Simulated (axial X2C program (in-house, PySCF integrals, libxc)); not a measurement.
**McC: bond curves in the non-relativistic limit (speed of light times 100)**

What are the state, bond length, wavenumber and bond energy of McC?

Program: an in-house X2C program for linear molecules on PySCF integrals. Level of theory: all-electron X2C, Mc dyall-v2z, C dyall-v2z. These are calculated values, not measurements.

### 1 Set-up

File task.json:

```json
{"zs": [115, 6], "q": 0, "bas": ["dyall-v2z", "dyall-v2z"], "levels": ["PBE0", "HF", "r2SCAN0", "r2SCAN"], "cc": false, "r0": 2.29, "npts": 10, "nst": 2, "ntry": 6, "opt": {"cfac": 100}}
```

Keys: zs atomic numbers; q charge; bas basis sets; levels methods (HF also brings MP2); cc coupled cluster on or off; r0 starting distance in Å; npts points asked for on the curve; nst determinants followed; ntry starts of the search; cfac factor on the speed of light (100 gives the non-relativistic limit).

On the command line:

```bash
$ python so2c_b.py task.json out
```

The Hamiltonian is the X2C one with the speed of light multiplied by 100, which is the non-relativistic limit. Basis: Mc dyall-v2z contracted to [11s10p9d5f], C dyall-v2z contracted to [6s5p1d]; Gaussian nuclei, density fitting. Masses: Mc 290.000 u, C 12.000 u.

Notation: σ, π±, δ± give the projection m of an orbital's angular momentum (0, ±1, ±2), α and β its spin, Λ and M_S the sums; ω is the projection of a spinor's total angular momentum and Ω the sum. Logs are in hartree.

The results follow Hamiltonian by Hamiltonian and level by level.

### 2 State search with PBE0

PBE0 moves the distance from 2.290 Å to 2.114 Å and compares determinants there.

Spin-free determinants:

```json
{"ΔE (eV)": "0.00", "state": "M_S = 1/2, Λ = 0", "open shells": "beyond closed shells: σα"}
{"ΔE (eV)": "0.76", "state": "M_S = 1/2, Λ = 1", "open shells": "beyond closed shells: π+α, π+β, π-α"}
{"ΔE (eV)": "1.62", "state": "M_S = 3/2, Λ = 0", "open shells": "beyond closed shells: σα, π+α, π+β, 2 × π-α"}
{"ΔE (eV)": "1.62", "state": "M_S = 3/2, Λ = 2", "open shells": "beyond closed shells: σα, 2 × π+α, π+β, π-α"}
{"ΔE (eV)": "2.24", "state": "M_S = 1/2, Λ = 0", "open shells": "beyond closed shells: σβ, π+α, π+β, 2 × π-α"}
{"ΔE (eV)": "2.24", "state": "M_S = 1/2, Λ = 2", "open shells": "beyond closed shells: σβ, 2 × π+α, π+β, π-α"}
{"ΔE (eV)": "2.42", "state": "M_S = 1/2, Λ = 2", "open shells": "beyond closed shells: σα, 2 × π+α, π+β, π-β"}
```

### 3 PBE0, non-rel.

State followed: M_S = 1/2, Λ = 0 (beyond closed shells: σα). The scan is laid around 2.114 Å, a first estimate of the minimum, and this SCF restarts from the orbitals of the search.

Output at 2.114 Å:

```text
spin-free X2C-1e  PBE0
basis functions 147  fitting functions 987  grid points 5080
iter        total energy     max residual
   1     -43624.955409945     1.21e-05
   2     -43624.955409951     1.12e-05
   3     -43624.955409953     3.60e-06
   4     -43624.955409954     4.24e-06
converged
one-electron -60032.24381608  Coulomb 16866.20877311  exact exchange -156.37784561  xc functional -475.26355995  nuclear repulsion 172.72103857
```

Along the bond, energies from the lowest point:

```
R (Å)  E (eV)  μ (D)  HOMO (eV)  LUMO (eV)  iterations
1.839  1.7427  -2.66      -6.76      -2.80          13
1.924  0.8424  -2.67      -6.59      -3.02          12
1.987  0.4260  -2.65      -6.48      -3.16          12
2.051  0.1730  -2.61      -6.40      -3.28          12
2.114  0.0415  -2.58      -6.34      -3.39           4
2.188  0.0000  -2.57      -6.30      -3.50          12
2.262  0.0441  -2.59      -6.27      -3.60          12
2.357  0.1839  -2.67      -6.26      -3.71          11
2.473  0.4299  -2.83      -6.27      -3.83          11
2.643  0.8495  -3.16      -6.31      -3.99          11
```

Dipoles are positive if C is the positive end.

Outer orbitals at the reference distance:

| symmetry | occupied | ε (eV) | atomic character |
| --- | --- | --- | --- |
| σα | yes | -31.09 | 97% Mc d |
| σβ | yes | -31.01 | 98% Mc d |
| δ-β | yes | -30.84 | 100% Mc d |
| δ+β | yes | -30.84 | 100% Mc d |
| π+β | yes | -30.79 | 100% Mc d |
| π-β | yes | -30.79 | 100% Mc d |
| π+α | yes | -30.77 | 100% Mc d |
| π-α | yes | -30.77 | 100% Mc d |
| δ+α | yes | -30.70 | 100% Mc d |
| δ-α | yes | -30.70 | 100% Mc d |
| σα | yes | -17.50 | 75% C s, 11% Mc s, 8% Mc p |
| σβ | yes | -15.37 | 57% C s, 26% Mc s, 8% C p |
| σα | yes | -10.86 | 48% Mc s, 36% C p, 9% C s |
| σβ | yes | -10.02 | 50% Mc s, 24% Mc p, 16% C s |
| σα | yes | -7.72 | 46% C p, 33% Mc p, 17% Mc s |
| π+α | yes | -7.34 | 77% C p, 21% Mc p, 2% Mc d |
| π-α | yes | -7.34 | 77% C p, 21% Mc p, 2% Mc d |
| π+β | yes | -6.34 | 76% Mc p, 23% C p |
| π-β | yes | -6.34 | 76% Mc p, 23% C p |
| σβ | no | -3.39 | 52% C p, 29% Mc p, 15% C s |
| π+α | no | -2.61 | 77% Mc p, 20% C p, 3% Mc d |
| π-α | no | -2.61 | 77% Mc p, 20% C p, 3% Mc d |
| π+β | no | -1.56 | 70% C p, 22% Mc p, 8% Mc d |

PBE0 fields in the half plane through the axis: z from -2.4 to 4.5 Å across, distance from the axis 0.15 to 2.25 Å upwards; Mc lies at z = 0 and C at z = 2.114 Å; the ELF is damped to zero where the density is low.

log10 density (e/bohr³). Ten even steps from ' ' (-5.20 ) to '@' (2.12 ):
```
..::::::----------------------::::::::......    
::::::------==========------------::::::....    
::::------==================----------::::....  
::----========++++++================----::::....
::----====++++++++++++++==++++++======----::::..
----====++++**********++++++++++++++====--::::..
----====++++**######**++++++******++++==----::..
----====++**##%%@@%%##**++****%%**++++==----::..
```

ELF. Ten even steps from '0' (0.00 ) to '9' (0.97 ):
```
000234566553221100000000
002457777765332221000000
013677777665444443210000
036777654444456665431000
147765322223467887653100
267753356531478888864100
377643653562387479975200
477634666663380918986300
```

Re = 2.182 Å, ωe = 613 cm⁻¹, ωexe = 3.59 cm⁻¹, Be = 0.3072 cm⁻¹, De = 2.59 eV, μ = -2.57 D. ⟨S²⟩ = 1.58 against 0.75 for a pure state, so this determinant mixes spins.

### 4 HF, non-rel.

Output at 2.114 Å:

```text
spin-free X2C-1e  HF
basis functions 147  fitting functions 987  grid points 5080
iter        total energy     max residual
   1     -43618.825386834     6.64e-01
   2     -43618.868468671     1.46e-02
   3     -43618.878547080     1.09e-02
   4     -43618.883167026     8.26e-03
   5     -43618.886241535     5.31e-03
   6     -43618.888515783     1.20e-03
   7     -43618.888563457     6.33e-04
   8     -43618.888585501     3.12e-04
   9     -43618.888590034     1.22e-04
  10     -43618.888591396     3.71e-05
  11     -43618.888591498     1.05e-05
  12     -43618.888591506     3.98e-06
  13     -43618.888591507     1.23e-06
converged
one-electron -60029.80078193  Coulomb 16863.95344535  exact exchange -625.76229350  xc functional 0.00000000  nuclear repulsion 172.72103857
```

Re = 2.282 Å, ωe = 577 cm⁻¹, ωexe = 3.1 cm⁻¹, Be = 0.281 cm⁻¹, De = 1.23 eV, μ = -1.99 D. ⟨S²⟩ = 2.48 against 0.75 for a pure state, so this determinant mixes spins.

### 5 r2SCAN0, non-rel.

Output at 2.114 Å:

```text
spin-free X2C-1e  r2SCAN0
basis functions 147  fitting functions 987  grid points 5080
iter        total energy     max residual
   1     -43625.371646079     1.18e-01
   2     -43625.376542021     4.05e-03
   3     -43625.377031961     4.39e-03
   4     -43625.377297075     1.70e-03
   5     -43625.377448539     1.71e-03
   6     -43625.377524349     1.34e-03
   7     -43625.377618312     1.91e-04
   8     -43625.377619036     3.39e-05
   9     -43625.377619105     9.22e-06
  10     -43625.377619107     2.73e-06
  11     -43625.377619108     4.53e-07
converged
one-electron -60030.74210703  Coulomb 16864.74139350  exact exchange -156.39388868  xc functional -475.70405547  nuclear repulsion 172.72103857
```

Re = 2.205 Å, ωe = 605 cm⁻¹, ωexe = 3.31 cm⁻¹, Be = 0.301 cm⁻¹, De = 2.41 eV, μ = -2.30 D. ⟨S²⟩ = 1.90 against 0.75 for a pure state, so this determinant mixes spins.

### 6 r2SCAN, non-rel.

The SCF at the reference distance of 2.114 Å:

```text
spin-free X2C-1e  r2SCAN
basis functions 147  fitting functions 987  grid points 5080
iter        total energy     max residual
   1     -43624.933435499     7.99e-02
   2     -43624.936658022     6.88e-03
   3     -43624.935039521     1.08e-02
   4     -43624.933756175     1.54e-02
   5     -43624.937067255     4.28e-04
   6     -43624.937069946     2.62e-04
   7     -43624.937070896     3.28e-05
   8     -43624.937070948     1.59e-05
   9     -43624.937070959     7.37e-06
  10     -43624.937070963     3.13e-06
  11     -43624.937070964     1.22e-06
converged
one-electron -60029.82240552  Coulomb 16863.76067709  exact exchange 0.00000000  xc functional -631.59638110  nuclear repulsion 172.72103857
```

Re = 2.192 Å, ωe = 611 cm⁻¹, ωexe = 3.51 cm⁻¹, Be = 0.3044 cm⁻¹, De = 2.72 eV, μ = -2.45 D. ⟨S²⟩ = 1.58 against 0.75 for a pure state, so this determinant mixes spins.

### 7 MP2, non-rel.

Correlated methods: 19 electrons correlated (frozen shells, counted by type: Mc 6 s, 5 p, 3 d, 2 f; C 1 s), 127 virtual spinors in MP2.

MP2: No constants are quoted: the reference is strongly spin-contaminated.

### 8 A higher determinant, non-rel.

State: M_S = 1/2, Λ = 1 (beyond closed shells: π+α, π+β, π-α).

Output at the reference distance:

```text
spin-free X2C-1e  PBE0
basis functions 147  fitting functions 987  grid points 5080
iter        total energy     max residual
   1     -43624.927376144     3.59e-05
   2     -43624.927376064     9.74e-05
   3     -43624.927376172     9.07e-06
   4     -43624.927376178     1.07e-05
   5     -43624.927376186     8.92e-06
   6     -43624.927376194     6.48e-06
   7     -43624.927376198     1.90e-06
   8     -43624.927376199     6.93e-07
converged
one-electron -60031.94127998  Coulomb 16865.90602813  exact exchange -156.36374068  xc functional -475.24942224  nuclear repulsion 172.72103857
```

```csv
R (Å),E above the lowest PBE0 point (eV)
1.839,3.428
1.924,2.171
1.987,1.528
2.051,1.087
2.114,0.804
2.188,0.629
2.262,0.579
2.357,0.643
2.473,0.846
```

Re = 2.262 Å, ωe = 622 cm⁻¹, ωexe = 3.4 cm⁻¹, Be = 0.2859 cm⁻¹, μ = -3.40 D. ⟨S²⟩ = 0.86 against 0.75 for a pure state, so this determinant mixes spins. Te = 0.58 eV. As a difference of two determinants it need not be a gap between pure terms.

### 9 The non-rel. curves together

Energy (eV) of the followed determinant, non-rel., from each level's lowest point:

| R (Å) | PBE0 | HF | MP2 (spin-contaminated) | r2SCAN0 | r2SCAN |
| --- | --- | --- | --- | --- | --- |
| 1.839 | 1.743 | 2.751 | 2.040 | 1.919 | 1.843 |
| 1.924 | 0.842 | 1.565 | 1.076 | 0.974 | 0.910 |
| 1.987 | 0.426 | 0.955 | 0.602 | 0.522 | 0.472 |
| 2.051 | 0.173 | 0.531 | 0.290 | 0.234 | 0.201 |
| 2.114 | 0.042 | 0.252 | 0.102 | 0.072 | 0.055 |
| 2.188 | 0.000 | 0.068 | 0.003 | 0.000 | 0.000 |
| 2.262 | 0.044 | 0.000 | 0.000 | 0.021 | 0.034 |
| 2.357 | 0.184 | 0.033 | 0.094 | 0.141 | 0.166 |
| 2.473 | 0.430 | 0.194 | 0.304 | 0.374 | 0.406 |
| 2.643 | 0.850 | 0.549 | 0.706 | 0.790 | 0.824 |

Time for the job: 73 s (1 thread of Arm Neoverse V1, shared host); peak memory 0.31 GiB.

### 10 What came out

Lowest determinant that the search found at its distance, non-rel.: M_S = 1/2, Λ = 0 (beyond closed shells: σα).

```
Hamiltonian    level  Re (Å)  ωe (cm⁻¹)  De (eV)  μ (D)
   non-rel.     PBE0   2.182        613     2.59  -2.57
   non-rel.       HF   2.282        577     1.23  -1.99
   non-rel.  r2SCAN0   2.205        605     2.41  -2.30
   non-rel.   r2SCAN   2.192        611     2.72  -2.45
```

Dipoles are positive if C is the positive end. No constants: non-rel. MP2 (the reference is strongly spin-contaminated). Spin-free ⟨S²⟩ is off its pure value at PBE0 1.58, HF 2.48, r2SCAN0 1.90, r2SCAN 1.58.

Time per point (s) on 1 thread of Arm Neoverse V1, shared host (non-rel. runs); the times are rough: PBE0 0.49, HF 0.32, r2SCAN0 0.78, r2SCAN 0.53.

Bond lengths run from 2.182 Å (non-rel. PBE0) to 2.282 Å (non-rel. HF).

De refers to Mc + C, each in the lowest determinant found, which need not be this curve's own limit. The state is a single determinant with fixed occupations, the lowest that a limited PBE0 search found. De is counted from the lowest determinant-based energies of the atoms at the same level, without counterpoise correction. The meta-GGAs lack a current-density term, which matters for open shells with orbital currents, atoms included. The spin-free determinant is spin-contaminated at some levels. These are model numbers, with the speed of light changed.

Cost: 7 timed runs behind this (inputs of 2 atoms) needed 3.2 to 34 s of wall time each (median 4.9 s), on one thread of Arm Neoverse V1. The machines were shared with other jobs, which can slow a run.
